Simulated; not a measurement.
# AlB2Ru2: one candidate of a structure search, part 2 of 2

The task: take a trial cell of AlB2Ru2 to zero force and stress.

DFT PBE, scalar-relativistic, plane waves, PAW.

### Step 4. Spin check on a coarse mesh

File input.yaml:

```yaml
crystal:
  lattice:
    - [3.6812880131, 0.0, 0.0]
    - [-1.8406440066, 3.188088938, 0.0]
    - [0.0, 0.0, 4.8590445648]
  atoms:
    - { symbol: Al, position: [0.0, 0.0, 0.0] }
    - { symbol: B, position: [0.3333333333, 0.6666666667, 0.238464251] }
    - { symbol: B, position: [0.6666666667, 0.3333333333, 0.761535749] }
    - { symbol: Ru, position: [0.3333333333, 0.6666666667, 0.6929528043], spin: 1.0 }
    - { symbol: Ru, position: [0.6666666667, 0.3333333333, 0.3070471957], spin: 1.0 }
basis:
  ecutwfc: 420
kpoints:
  mp_grid: { grid: [6, 6, 4] }
hamiltonian:
  xc: pbe
scf:
  occupations: { method: gaussian, width: 0.1 }
  lower_state_search: "off"
output:
  forces: true
  stress: true
  eigenvalues: true
  populations: true
magnetization:
  spin_polarized: true
```

Command:

```console
dft run input.yaml --threads 1 --pin off --max-ram 2560MiB --backend cpu --events-out ev --progress --plain --runs-dir out
```

Output, shortened:

```text
[...]
SCF converged after 15 iterations
Magnetization: 0.0000 μB (20.5000 up, 20.5000 down)
Absolute magnetization: 0.0000 μB (∫|ρ↑−ρ↓|, with the PAW one-centre terms)
Spin contamination: 0.0000 ħ² per cell (⟨S²⟩ above its minimum at these occupations)
Per-site moments (μB) at R_I (Å): [(-1.3292221321346367e-7, 0.9985481674610701), (2.1402708498460883e-7, 0.887435800102905), (2.140270849059305e-7, 0.887435800102905), (-1.5463300746117686e-7, 0.887435800102905), (-1.5463300737222247e-7, 0.887435800102905)]
Free energy (F): -12607.388181 eV
[...]
E sigma→0 (E₀):  -12607.387154 eV
Entropy (-TS):   -0.002055 eV (-0.411 meV/atom)
Fermi energy:    15.916358 eV
[...]
--- Forces (eV/Å), atoms counted from 1 ---
  atom   1  Al     0.00000000    -0.00000000    -0.00000000
  atom   2  B     -0.00000000    -0.00000000     0.01146626
  atom   3  B      0.00000000     0.00000000    -0.01146626
  atom   4  Ru    -0.00000000     0.00000000     0.01166302
  atom   5  Ru     0.00000000    -0.00000000    -0.01166302
[...]
--- Stress (GPa, compression-positive) ---
        0.191581      -0.000000       0.000000
       -0.000000       0.191581       0.000000
        0.000000      -0.000000      -0.113283
  P = ⅓ Tr σ = 0.0900 GPa (0.900 kbar)
--- Band table (eV; the first three rows and the last of 48) ---
  k-point 0 ↑: bands = ["-56.6077", "-56.5598", "-26.7353", "-26.7180", "-26.7180", "-26.6061", "-26.6061", "-26.5185", "4.2328", "7.5202", "11.0722", "11.0722", "11.2008", "11.4293", "11.4293", "13.0773", "13.0773", "14.5772", "14.8571", "14.8571", "15.6933", "19.1317", "20.2997", [...]
--- Löwdin populations: 5 sites ---
  site symbol       q [e]    m [muB]
     0     Al      2.5334    -0.0000
     1      B      3.4707     0.0000
     2      B      3.4707     0.0000
     3     Ru     15.6937    -0.0000
     4     Ru     15.6937    -0.0000
  spilling = 0.003363 (of n_electrons = 41.000000)
```

It took 13 s on 1 thread of Intel Xeon at 2.50GHz (Skylake/Cascade Lake), shared host; peak memory 0.38 GiB.

Per atom:

```
atom  Löwdin electrons
 Al1              2.53
  B2              3.47
  B3              3.47
 Ru4             15.69
 Ru5             15.69
```

The same cell is solved with trial moments on Ru. The largest site moment that stays is 0.00 μB and the cell's total 0.00 μB. The workflow keeps spin only above 0.25 μB on a site, so the next run goes without spin.

### Step 5. Final relaxation

The end of the coarse run is made exact in the group found at a tolerance of 0.06 Å and reduced to its primitive cell.

File input.yaml:

```yaml
crystal:
  lattice:
    - [3.6812880131, 0.0, 0.0]
    - [-1.8406440066, 3.188088938, 0.0]
    - [0.0, 0.0, 4.8590445648]
  atoms:
    - { symbol: Al, position: [0.0, 0.0, 0.0] }
    - { symbol: B, position: [0.3333333333, 0.6666666667, 0.238464251] }
    - { symbol: B, position: [0.6666666667, 0.3333333333, 0.761535749] }
    - { symbol: Ru, position: [0.3333333333, 0.6666666667, 0.6929528043] }
    - { symbol: Ru, position: [0.6666666667, 0.3333333333, 0.3070471957] }
basis:
  ecutwfc: 420
kpoints:
  mp_grid: { grid: [12, 12, 8] }
hamiltonian:
  xc: pbe
scf:
  occupations: { method: gaussian, width: 0.1 }
output:
  forces: true
  stress: true
  eigenvalues: true
  write_density: true
  write_potential: true
  elf: true
  volumetric_format: npy
relax:
  adjacent_minimum: "off"
  f_tol: 0.01
  max_steps: 80
  cell: { stress_tol: 0.05 }
```

Command:

```console
dft run input.yaml --threads 1 --pin off --max-ram 2560MiB --backend cpu --events-out ev --progress --plain --runs-dir out
```

Output:

```text
Warning: RAYON_NUM_THREADS=1 ignored (pool sized by the plan → 1); use --threads N
[... 10 set-up lines as earlier in the session ...]
Crystal: 5 atoms, lattice volume = 57.027 Å³
Basis set: ecut = 420 eV, 1097 PW (Γ), exchange–correlation on 50×50×72 points (8 copies of the dense FFT grid, shifted against one another)
Bands: 26, of which v1, the nominal top of the filled ones, is band 21 counted from 1 (20 counted from 0)
[... 1 set-up line as earlier in the session ...]
Space group: P-3m1 (ITA 164), of the structure as read, at distance tolerance 3.8e-5 Å
k-points: 131 of 1152
[... 10 set-up lines as earlier in the session ...]
SCF iter   1: F=—  HF=-12607.359791 eV  |F-HF|=—  |Δ(HF+E_count)|=         —  Δρ=6.88e-3  dr2=1.30e-2  ethr=1.77e-3  ⟨swp⟩=5.5  Hψ=14414  notcnv=0
preconditioner: auto → Kerker (q_TF=auto, 2.582 Å⁻¹)  [metal: Δε(μ)=0.014 eV  Ē_g=6.908 eV  σ=0.100 eV  W_gap=0.08  n_scr=20 (ndim 8)  ℏωp=24.6 eV  f_vac=0.000  D(μ)=1.18/eV (n_scr^D=2)]
SCF iter   2: F=—  HF=-12607.358255 eV  |F-HF|=—  |Δ(HF+E_count)|=   1.54e-3  Δρ=3.77e-3  dr2=4.02e-3  ethr=3.16e-5  ⟨swp⟩=1.9  Hψ=4878  notcnv=0  defer=1
SCF iter   3: F=—  HF=-12607.357591 eV  |F-HF|=—  |Δ(HF+E_count)|=   6.64e-4  Δρ=4.43e-4  dr2=9.07e-5  ethr=9.81e-6  ⟨swp⟩=2.4  Hψ=5901  notcnv=0  defer=1
SCF iter   4: F=—  HF=-12607.357510 eV  |F-HF|=—  |Δ(HF+E_count)|=   8.07e-5  Δρ=1.02e-4  dr2=5.63e-6  ethr=2.21e-7  ⟨swp⟩=2.1  Hψ=4826  notcnv=0  defer=1
SCF iter   5: F=—  HF=-12607.357511 eV  |F-HF|=—  |Δ(HF+E_count)|=   9.33e-7  Δρ=3.10e-5  dr2=7.05e-7  ethr=1.37e-8  ⟨swp⟩=2.0  Hψ=4843  notcnv=0  defer=1
SCF iter   6: F=-12607.357511 eV  HF=-12607.357511 eV  |F-HF|=2.30e-8  |Δ(HF+E_count)|=   2.12e-7  Δρ=9.11e-6  dr2=8.65e-8  ethr=2.44e-10  ⟨swp⟩=11.1  Hψ=23073  notcnv=0
SCF 1 converged in 6 iterations: F = -12607.357511 eV  dr2 = 8.65e-8
relax step   1: F+E_penalty+E_count = -12607.35751147 eV  Δ(F+E_penalty+E_count) = +0.000e0 eV  max|allowed force component| = 6.673e-2 eV/Å  Δτ_max = 0.0000 Å  P = +0.307 GPa  Ω = 57.027 Å³  (6 SCF iters, dr2 threshold 1.00e-7 eV, accepted)
Crystal: 5 atoms, lattice volume = 57.104 Å³
Basis set: ecut = 420 eV, 1121 PW (Γ), exchange–correlation on 50×50×72 points (8 copies of the dense FFT grid, shifted against one another)
[... 2 set-up lines as earlier in the session ...]
iter 1 solved again at ethr=2.84e-6 eV; its pass at ethr=3.10e-3 eV (dr2=1.17e-3 eV) is discarded
SCF iter   1: F=—  HF=-12607.359842 eV  |F-HF|=—  |Δ(HF+E_count)|=         —  Δρ=1.50e-3  dr2=1.12e-3  ethr=2.84e-6  ⟨swp⟩=2.0  Hψ=16844  notcnv=0
preconditioner: auto → Kerker (q_TF=auto, 2.582 Å⁻¹)  [metal: Δε(μ)=0.009 eV  Ē_g=6.901 eV  σ=0.100 eV  W_gap=0.05  n_scr=20 (ndim 8)  ℏωp=24.6 eV  f_vac=0.000  D(μ)=1.23/eV (n_scr^D=8)]
SCF iter   2: F=—  HF=-12607.359642 eV  |F-HF|=—  |Δ(HF+E_count)|=   2.00e-4  Δρ=7.55e-4  dr2=2.97e-4  ethr=2.73e-6  ⟨swp⟩=1.0  Hψ=3409  notcnv=0
SCF iter   3: F=—  HF=-12607.359483 eV  |F-HF|=—  |Δ(HF+E_count)|=   1.59e-4  Δρ=1.28e-4  dr2=1.04e-5  ethr=7.24e-7  ⟨swp⟩=2.6  Hψ=6030  notcnv=0
iter 4 did not close the SCF: its close was put off for the readings that it lacked (scf_convergence_deferred on its scf_iter line)
SCF iter   4: F=-12607.359480 eV  HF=-12607.359481 eV  |F-HF|=4.95e-9  |Δ(HF+E_count)|=   2.95e-6  Δρ=2.50e-5  dr2=2.47e-7  ethr=2.55e-8  ⟨swp⟩=2.0  Hψ=5055  notcnv=0
iter 5 did not close the SCF: its close was put off for the readings that it lacked (scf_convergence_deferred on its scf_iter line)
SCF iter   5: F=-12607.359481 eV  HF=-12607.359481 eV  |F-HF|=4.50e-9  |Δ(HF+E_count)|=   2.99e-8  Δρ=7.37e-6  dr2=2.92e-8  ethr=6.03e-10  ⟨swp⟩=2.3  Hψ=5757  notcnv=0
SCF iter   6: F=-12607.359481 eV  HF=-12607.359481 eV  |F-HF|=1.98e-10  |Δ(HF+E_count)|=   6.92e-9  Δρ=1.76e-6  dr2=2.30e-9  ethr=7.12e-11  ⟨swp⟩=5.8  Hψ=20015  notcnv=0
SCF 2 converged in 6 iterations: F = -12607.359481 eV  dr2 = 2.30e-9
relax step   2: F+E_penalty+E_count = -12607.35948054 eV  Δ(F+E_penalty+E_count) = -1.969e-3 eV  max|allowed force component| = 8.086e-2 eV/Å  Δτ_max = 0.0079 Å  P = -0.018 GPa  Ω = 57.104 Å³  energy of the carried Pulay correction = -6.411e-5 eV  (6 SCF iters, dr2 threshold 5.00e-7 eV, accepted)
Crystal: 5 atoms, lattice volume = 57.022 Å³
iter 1 solved again at ethr=3.80e-6 eV; its pass at ethr=3.10e-3 eV (dr2=1.56e-3 eV) is discarded
SCF iter   1: F=—  HF=-12607.361230 eV  |F-HF|=—  |Δ(HF+E_count)|=         —  Δρ=1.78e-3  dr2=1.60e-3  ethr=3.80e-6  ⟨swp⟩=2.0  Hψ=19151  notcnv=0
preconditioner: auto → Kerker (q_TF=auto, 2.582 Å⁻¹)  [metal: Δε(μ)=0.017 eV  Ē_g=6.913 eV  σ=0.100 eV  W_gap=0.10  n_scr=20 (ndim 8)  ℏωp=24.6 eV  f_vac=0.000  D(μ)=1.25/eV (n_scr^D=8)]
SCF iter   2: F=—  HF=-12607.361002 eV  |F-HF|=—  |Δ(HF+E_count)|=   2.28e-4  Δρ=1.00e-3  dr2=5.90e-4  ethr=3.80e-6  ⟨swp⟩=1.0  Hψ=3406  notcnv=0
SCF iter   3: F=—  HF=-12607.360866 eV  |F-HF|=—  |Δ(HF+E_count)|=   1.35e-4  Δρ=1.05e-4  dr2=5.02e-6  ethr=1.44e-6  ⟨swp⟩=2.0  Hψ=4646  notcnv=0
SCF iter   4: F=—  HF=-12607.360792 eV  |F-HF|=—  |Δ(HF+E_count)|=   7.47e-5  Δρ=2.38e-5  dr2=5.71e-7  ethr=1.22e-8  ⟨swp⟩=2.5  Hψ=5342  notcnv=0
iter 5 did not close the SCF: its close was put off for the readings that it lacked (scf_convergence_deferred on its scf_iter line)
SCF iter   5: F=-12607.360792 eV  HF=-12607.360792 eV  |F-HF|=1.62e-8  |Δ(HF+E_count)|=   8.73e-8  Δρ=8.54e-6  dr2=6.12e-8  ethr=1.39e-9  ⟨swp⟩=2.5  Hψ=5115  notcnv=0
SCF iter   6: F=-12607.360792 eV  HF=-12607.360792 eV  |F-HF|=2.27e-10  |Δ(HF+E_count)|=   3.51e-9  Δρ=2.55e-6  dr2=3.09e-9  ethr=1.49e-10  ⟨swp⟩=6.2  Hψ=20795  notcnv=0
SCF 3 converged in 6 iterations: F = -12607.360792 eV  dr2 = 3.09e-9
relax step   3: F+E_penalty+E_count = -12607.36079159 eV  Δ(F+E_penalty+E_count) = -1.311e-3 eV  max|allowed force component| = 6.402e-2 eV/Å  Δτ_max = 0.0025 Å  P = +0.155 GPa  Ω = 57.022 Å³  energy of the carried Pulay correction = +3.866e-6 eV  (6 SCF iters, dr2 threshold 5.00e-7 eV, accepted)
[... 12 lines left out ...]
relax step   4: F+E_penalty+E_count = -12607.36125844 eV  Δ(F+E_penalty+E_count) = -4.669e-4 eV  max|allowed force component| = 1.749e-2 eV/Å  Δτ_max = 0.0059 Å  P = -0.307 GPa  Ω = 57.088 Å³  energy of the carried Pulay correction = -5.110e-5 eV  (6 SCF iters, dr2 threshold 2.56e-7 eV, accepted)
[... 13 lines left out ...]
relax step   5: F+E_penalty+E_count = -12607.36152214 eV  Δ(F+E_penalty+E_count) = -2.637e-4 eV  max|allowed force component| = 1.154e-2 eV/Å  Δτ_max = 0.0037 Å  P = -0.053 GPa  Ω = 56.993 Å³  energy of the carried Pulay correction = +2.836e-5 eV  (6 SCF iters, dr2 threshold 2.53e-7 eV, accepted)
[... 12 lines left out ...]
relax step   6: F+E_penalty+E_count = -12607.36155596 eV  Δ(F+E_penalty+E_count) = -3.382e-5 eV  max|allowed force component| = 1.633e-3 eV/Å  Δτ_max = 0.0011 Å  P = -0.006 GPa  Ω = 56.971 Å³  energy of the carried Pulay correction = +4.709e-5 eV  (6 SCF iters, dr2 threshold 1.89e-8 eV, accepted)
[... 1 set-up line as earlier in the session ...]
iter 1 solved again at ethr=2.24e-7 eV; its pass at ethr=3.10e-3 eV (dr2=9.17e-5 eV) is discarded
SCF iter   1: F=—  HF=-12607.361653 eV  |F-HF|=—  |Δ(HF+E_count)|=         —  Δρ=3.99e-5  dr2=1.29e-7  ethr=2.24e-7  ⟨swp⟩=3.3  Hψ=22935  notcnv=0
preconditioner: auto → Kerker (q_TF=auto, 2.583 Å⁻¹)  [metal: Δε(μ)=0.012 eV  Ē_g=6.911 eV  σ=0.100 eV  W_gap=0.07  n_scr=20 (ndim 8)  ℏωp=24.6 eV  f_vac=0.000  D(μ)=1.23/eV (n_scr^D=8)]
SCF iter   2: F=—  HF=-12607.361577 eV  |F-HF|=—  |Δ(HF+E_count)|=   7.61e-5  Δρ=1.97e-5  dr2=2.79e-8  ethr=3.15e-10  ⟨swp⟩=2.3  Hψ=6064  notcnv=0
SCF iter   3: F=—  HF=-12607.361577 eV  |F-HF|=—  |Δ(HF+E_count)|=   1.07e-7  Δρ=2.05e-6  dr2=4.27e-10  ethr=6.81e-11  ⟨swp⟩=2.2  Hψ=5441  notcnv=0
iter 4 did not close the SCF: its close was put off for the readings that it lacked (scf_convergence_deferred on its scf_iter line)
SCF iter   4: F=-12607.361577 eV  HF=-12607.361577 eV  |F-HF|=1.09e-11  |Δ(HF+E_count)|=   1.26e-9  Δρ=3.08e-7  dr2=2.02e-11  ethr=1.04e-12  ⟨swp⟩=2.2  Hψ=5786  notcnv=0
iter 5 did not close the SCF: its close was put off for the readings that it lacked (scf_convergence_deferred on its scf_iter line)
SCF iter   5: F=-12607.361577 eV  HF=-12607.361577 eV  |F-HF|=1.82e-12  |Δ(HF+E_count)|=  1.46e-11  Δρ=6.39e-8  dr2=1.63e-12  ethr=1.00e-12  ⟨swp⟩=1.0  Hψ=3406  notcnv=0
iter 6 did not close the SCF: its close was put off for the readings that it lacked (scf_convergence_deferred on its scf_iter line)
SCF iter   6: F=-12607.361577 eV  HF=-12607.361577 eV  |F-HF|=0.00e0  |Δ(HF+E_count)|=    0.00e0  Δρ=1.47e-8  dr2=1.85e-13  ethr=1.00e-12  ⟨swp⟩=1.0  Hψ=3406  notcnv=0
iter 7 did not close the SCF: its close was put off for the readings that it lacked (scf_convergence_deferred on its scf_iter line)
SCF iter   7: F=-12607.361577 eV  HF=-12607.361577 eV  |F-HF|=3.64e-12  |Δ(HF+E_count)|=  1.82e-12  Δρ=4.71e-9  dr2=1.94e-14  ethr=1.00e-12  ⟨swp⟩=1.0  Hψ=3406  notcnv=0
SCF iter   8: F=-12607.361577 eV  HF=-12607.361577 eV  |F-HF|=3.64e-12  |Δ(HF+E_count)|=  1.82e-12  Δρ=1.38e-9  dr2=1.08e-15  ethr=1.00e-12  ⟨swp⟩=3.0  Hψ=10898  notcnv=0
SCF 7 converged in 8 iterations: F = -12607.361577 eV  dr2 = 1.08e-15
relax step   7: F+E_penalty+E_count = -12607.36157677 eV  Δ(F+E_penalty+E_count) = -2.081e-5 eV  max|allowed force component| = 1.506e-3 eV/Å  Δτ_max = 0.0000 Å  P = -0.007 GPa  Ω = 56.971 Å³  stress off target by 1.83e-2 GPa  SCF on the basis re-selected at this cell (its energy is not comparable with the rows above)  (8 SCF iters)
basis re-selected at this cell: Δ(F+E_penalty+E_count) = -2.081e-5 eV, ΔP = -0.001 GPa vs the last step (what re-selecting the basis moved, of the pressure what is left beyond the Pulay correction that the steps carried, after the strain that the cell walked since its last selection, with what the two solves' SCF thresholds leave and, on support functions, any second-order correction that the steps lacked; it is no measure of the basis error at this ecutwfc). This SCF's stress stands 1.83e-2 GPa from its target on what of the cell is left free (relax.cell.stress_tol is 5.00e-2 GPa) and its largest allowed force component is 1.51e-3 eV/Å (relax.f_tol is 1.00e-2 eV/Å): within both
SCF converged after 8 iterations
Free energy (F): -12607.361577 eV
Harris-Foulkes:  -12607.361577 eV  (|F-HF|=3.64e-12)
Internal energy: -12607.355445 eV  (E = F + TS)
E sigma→0 (E₀):  -12607.358511 eV
Entropy (-TS):   -0.006131 eV (-1.226 meV/atom)
Fermi energy:    15.903288 eV
--- Per-component energies (eV) ---
  E_band       = -251.279534
  E_kinetic    = 1153.853683
  E_local      = -3725.428267  (includes V_loc(G=0)·N_el)
  E_nonlocal   = 722.526636
  E_hartree    = 1319.196414
  E_xc         = -486.455238
  E_vxc        = -585.576596  (∫ρ·V_xc dr)
  E_paw        = -7547.831789  (= ΣΔE_a)
  E_vpaw       = -455.047455  (= ΣTr[D̂ρ^β])
  E_aug_tail   = -0.000364  (compensation charges beyond the density's cutoff)
  E_ewald      = -4043.216522
  E_smearing   = -0.006131  (= −TS)
  E_closure    = -0.000000  (closes the sum)
  Σ components = -12607.361577   (vs F -12607.361577, Δ=0.00e0)
--- Forces (eV/Å), atoms counted from 1 ---
  atom   1  Al     0.00000000     0.00000000     0.00000000
  atom   2  B      0.00000000     0.00000000     0.00022579
  atom   3  B     -0.00000000    -0.00000000    -0.00022579
  atom   4  Ru     0.00000000     0.00000000    -0.00150562
  atom   5  Ru    -0.00000000    -0.00000000     0.00150562
  max |Σ_I F_I| component: 9.25e-18 eV/Å
--- Stress (GPa, compression-positive) ---
       -0.000733      -0.000000      -0.000000
       -0.000000      -0.000733      -0.000000
       -0.000000      -0.000000      -0.018311
  P = ⅓ Tr σ = -0.0066 GPa (-0.066 kbar)
--- Band table (eV; the first three rows and the last of 131) ---
  k-point 0: bands = ["-56.5875", "-56.5402", "-26.7352", "-26.6881", "-26.6881", "-26.5755", "-26.5755", "-26.5215", "4.2327", "7.5610", "11.1080", "11.1080", "11.3417", "11.4667", "11.4667", "13.0569", "13.0569", "14.5512", "14.8456", "14.8456", "15.9620", "19.0188", "20.2273", "20.2273", "20.2631", "21.3156"]
  k-point 1: bands = ["-56.5873", "-56.5404", "-26.7318", "-26.6874", "-26.6874", "-26.5762", "-26.5762", "-26.5251", "4.3254", "7.5082", "11.0429", "11.0429", "11.0490", "11.3918", "11.3918", "13.2266", "13.2266", "14.3400", "14.9203", "14.9203", "16.4347", "19.0422", "20.2116", "20.2116", "20.4864", "21.3243"]
  k-point 2: bands = ["-56.5867", "-56.5410", "-26.7230", "-26.6857", "-26.6857", "-26.5779", "-26.5779", "-26.5341", "4.5855", "7.3130", "10.5340", "10.9202", "10.9202", "11.2193", "11.2193", "13.6437", "13.6437", "13.8842", "15.0470", "15.0470", "17.3742", "19.3359", "20.2353", "20.2353", "20.4926", "21.3280"]
  k-point 130: bands = ["-56.5623", "-56.5623", "-26.7496", "-26.7496", "-26.7281", "-26.5803", "-26.5295", "-26.5295", "8.1607", "8.1607", "9.0190", "10.0953", "10.0953", "11.7755", "12.6621", "12.6621", "12.8754", "13.9312", "14.4488", "15.8853", "15.8853", "16.0409", "16.0409", "18.1315", "21.4337", "21.4337"]
--- Relaxed structure (6 steps of the walk, 6 accepted, 1 SCFs on fresh bases) ---
  F+E_penalty+E_count = -12607.36157677 eV   max|allowed force component| = 1.506e-3 eV/Å   (the final SCF, on the basis selected at the relaxed cell)
  cell:  # Å, volume = 56.9707 Å³
    - [3.703156057206204, 2.9038983308013876e-11, -4.640819252413129e-19]
    - [-1.8515780286282506, 3.207027219704273, 9.281638505077836e-19]
    - [-6.125559175128156e-19, 1.0609779716283101e-18, 4.7970757857840525]
  atoms:
    - { symbol: Al, position: [-6.198499346882231e-35, -3.7756356194575464e-35, 4.685745380302504e-20] }
    - { symbol: B, position: [0.33333333333333337, 0.6666666666666666, 0.23741369071737609] }
    - { symbol: B, position: [0.6666666666666667, 0.3333333333333334, 0.7625863092826242] }
    - { symbol: Ru, position: [0.33333333333333337, 0.6666666666666666, 0.6946173324830174] }
    - { symbol: Ru, position: [0.6666666666666667, 0.3333333333333334, 0.3053826675169828] }
```

It took 2.6 min on 1 thread of Intel Xeon at 2.50GHz (Skylake/Cascade Lake), shared host; peak memory 0.48 GiB.

Step by step:

```csv
step,E - E(step 1) (eV/cell),largest force component (eV/Å),pressure (GPa),volume (Å³)
1,0.0000,0.0667,0.31,57.03
2,-0.0020,0.0809,-0.02,57.10
3,-0.0033,0.0640,0.16,57.02
4,-0.0037,0.0175,-0.31,57.09
5,-0.0040,0.0115,-0.05,56.99
6,-0.0040,0.0016,-0.01,56.97
7,-0.0041,0.0015,-0.01,56.97
```

Step 1 is the start. Step 7 repeats the geometry before it on a plane-wave basis chosen anew for that cell, so its energy need not be comparable with the rows above.

|  | before | after | change |
| --- | --- | --- | --- |
| a (Å) | 3.681 | 3.703 | +0.6 % |
| b (Å) | 3.681 | 3.703 | +0.6 % |
| c (Å) | 4.859 | 4.797 | -1.3 % |
| volume (Å³/atom) | 11.41 | 11.39 | -0.1 % |
| shortest distance (Å) | 2.151 | 2.163 | +0.5 % |
| space group (0.01 Å) | P-3m1 | P-3m1 | same |

The run keeps the 12 symmetry operations of the start, so it could not have lowered the symmetry.

Density in a lattice plane of the grid's cell (edges 3.70 and 4.80 Å, at 0.333 of the third edge), which holds B and Ru.

Values in e/Å³, 12 rows by 10 columns:
```
0.27 0.28 0.28 0.27 0.28 0.34 0.40 0.42 0.36 0.29
0.36 0.37 0.38 0.36 0.40 0.54 0.57 0.53 0.59 0.44
0.42 0.47 0.50 0.44 0.47 0.65 0.52 0.39 0.68 0.52
0.35 0.43 0.47 0.39 0.39 0.54 0.69 0.69 0.61 0.42
0.25 0.27 0.28 0.26 0.28 0.39 0.53 0.56 0.44 0.30
0.21 0.18 0.18 0.20 0.27 0.49 0.85 0.94 0.60 0.31
0.25 0.19 0.18 0.22 0.44 1.82 4.68 5.30 2.73 0.62
0.36 0.26 0.25 0.31 0.80 4.26 9.07 9.72 6.15 1.32
0.42 0.33 0.32 0.37 0.78 3.63 8.20 9.00 5.28 1.19
0.36 0.33 0.33 0.35 0.47 1.14 2.87 3.32 1.63 0.56
0.27 0.27 0.28 0.27 0.28 0.34 0.45 0.48 0.37 0.28
0.23 0.24 0.24 0.23 0.23 0.24 0.28 0.28 0.25 0.23
```
Columns run along the first of these edges and rows up along the second, over one cell in 10 and 12 even steps from the bottom left corner. Atoms in the plane (fractional): B at (0.67, 0.76), Ru at (0.67, 0.31).

ELF in the same plane.

Values, 12 rows by 10 columns:
```
0.43 0.43 0.44 0.43 0.47 0.55 0.55 0.54 0.56 0.51
0.46 0.38 0.37 0.42 0.58 0.61 0.22 0.12 0.52 0.65
0.37 0.26 0.26 0.32 0.56 0.59 0.10 0.02 0.44 0.65
0.24 0.20 0.21 0.22 0.43 0.62 0.47 0.40 0.61 0.54
0.21 0.16 0.16 0.19 0.32 0.49 0.57 0.59 0.53 0.38
0.23 0.20 0.19 0.22 0.24 0.24 0.30 0.32 0.26 0.23
0.21 0.28 0.29 0.24 0.21 0.46 0.65 0.65 0.57 0.25
0.25 0.40 0.42 0.31 0.29 0.62 0.49 0.37 0.66 0.38
0.37 0.53 0.55 0.44 0.33 0.58 0.59 0.53 0.64 0.38
0.46 0.59 0.61 0.52 0.33 0.37 0.58 0.62 0.44 0.29
0.43 0.53 0.54 0.47 0.33 0.21 0.19 0.20 0.19 0.28
0.37 0.41 0.42 0.39 0.34 0.33 0.36 0.37 0.34 0.33
```
Columns run along the first of these edges and rows up along the second, over one cell in 10 and 12 even steps from the bottom left corner. Atoms in the plane (fractional): B at (0.67, 0.76), Ru at (0.67, 0.31).

Both are smooth fields of the valence electrons: close to the nuclei they are not physical.

Maxima of ELF outside the ion cores: 0.73 on the B–Ru line, 0.7 Å from B; 0.67 on the B–Al line, 0.8 Å from B; 0.52 on the Al–Ru line, 1.0 Å from Al.

### Step 6. What came out

The summary covers parts 1 to 2. Changes of volume or cell count from the first structure of part 1.

```
                              quantity                                                                       value
symmetry at the end (tolerance 0.05 Å)                                                 space group P-3m1 (No. 164)
                     conventional cell  a = 3.703 Å, b = 3.703 Å, c = 4.797 Å, α = 90.00°, β = 90.00°, γ = 120.00°
                                volume                                                               11.39 Å³/atom
              energy over the elements                                                               -0.13 eV/atom
                       gap on the mesh                                                                none (metal)
```

**Reading.** The space group P-3m1 (No. 164) is kept, and the volume per atom shrinks by 13.5 % from the first guess. A negative formation energy is needed for stability but isn't enough; other structures and compounds were not set against it here. No finished test with a distortion of lower symmetry is shown, so the end may be a saddle point. Other magnetic orders were not searched.
